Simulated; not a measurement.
# EuCo2P2: the cost of one run

Program: an electronic-structure code. Level of theory: DFT PBE+U, scalar-relativistic, plane waves, PAW. These are calculated values, not measurements.

7 further runs of the same task are left out: 1 that didn't finish, 6 set aside as unsound or not needed.

## 1. Starting point

The structure is tetragonal, space group I4/mmm (No. 139). Conventional cell: a = 3.765 Å, b = 3.765 Å, c = 11.412 Å, α = 90.00°, β = 90.00°, γ = 90.00°. Eu (site symmetry 4/mmm) is surrounded by 8 P at 3.16 Å and 8 Co at 3.42 Å. Co (site symmetry -4m2) is surrounded by 4 P at 2.21 Å. P (site symmetry 4mm) is surrounded by 4 Co at 2.21 Å and 4 Eu at 3.16 Å.

Structure file:

```xyz
10
Lattice="3.7652 0.0000 0.0000 0.0000 3.7652 0.0000 0.0000 0.0000 11.4124" Properties=species:S:1:pos:R:3 pbc="T T T"
Eu    0.0000    0.0000    0.0000
Co    0.0000    1.8826    2.8531
Co    1.8826    0.0000    2.8531
P     0.0000    0.0000    4.0108
P     0.0000    0.0000    7.4016
Eu    1.8826    1.8826    5.7062
Co    1.8826    3.7652    8.5593
Co    3.7652    1.8826    8.5593
P     1.8826    1.8826    9.7169
P     1.8826    1.8826   13.1078
```

## 2. Coarse mesh, to find the state of the open shells

input.yaml

```yaml
crystal:
  lattice:
    - [3.7652206311, 0.0, 0.0]
    - [0.0, 3.7652206311, 0.0]
    - [0.0, 0.0, 11.4123864447]
  atoms:
    - { symbol: Eu, position: [0.0, 0.0, 0.0], spin: 7.0 }
    - { symbol: Co, position: [0.0, 0.5, 0.25], spin: 1.5 }
    - { symbol: Co, position: [0.5, 0.0, 0.25], spin: -1.5 }
    - { symbol: P, position: [0.0, 0.0, 0.3514385209] }
    - { symbol: P, position: [0.0, 0.0, 0.6485614791] }
    - { symbol: Eu, position: [0.5, 0.5, 0.5], spin: -7.0 }
    - { symbol: Co, position: [0.5, 1.0, 0.75], spin: -1.5 }
    - { symbol: Co, position: [1.0, 0.5, 0.75], spin: 1.5 }
    - { symbol: P, position: [0.5, 0.5, 0.8514385209] }
    - { symbol: P, position: [0.5, 0.5, 1.1485614791] }
basis:
  ecutwfc: 420
  ecutrho_ratio: 4
kpoints:
  mp_grid: { grid: [4, 4, 2] }
hamiltonian:
  xc: pbe
  hubbard: { sites: [{ species: Eu, l: f, u_eff: 6.0 }] }
scf:
  occupations: { method: gaussian, width: 0.05 }
output:
  forces: true
  stress: true
  eigenvalues: true
  populations: true
  hubbard: { sites: [{ species: Eu, l: f }] }
magnetization:
  spin_polarized: true
```

Run with:

```
dft run input.yaml --threads 8 --pin off --max-ram 22528MiB --backend cpu --events-out ev --progress --plain --runs-dir out
```

What time and memory should one allow on 8 threads of Intel Xeon at 2.70GHz, shared host?

About 75 s, with a peak of 1.4 GiB.
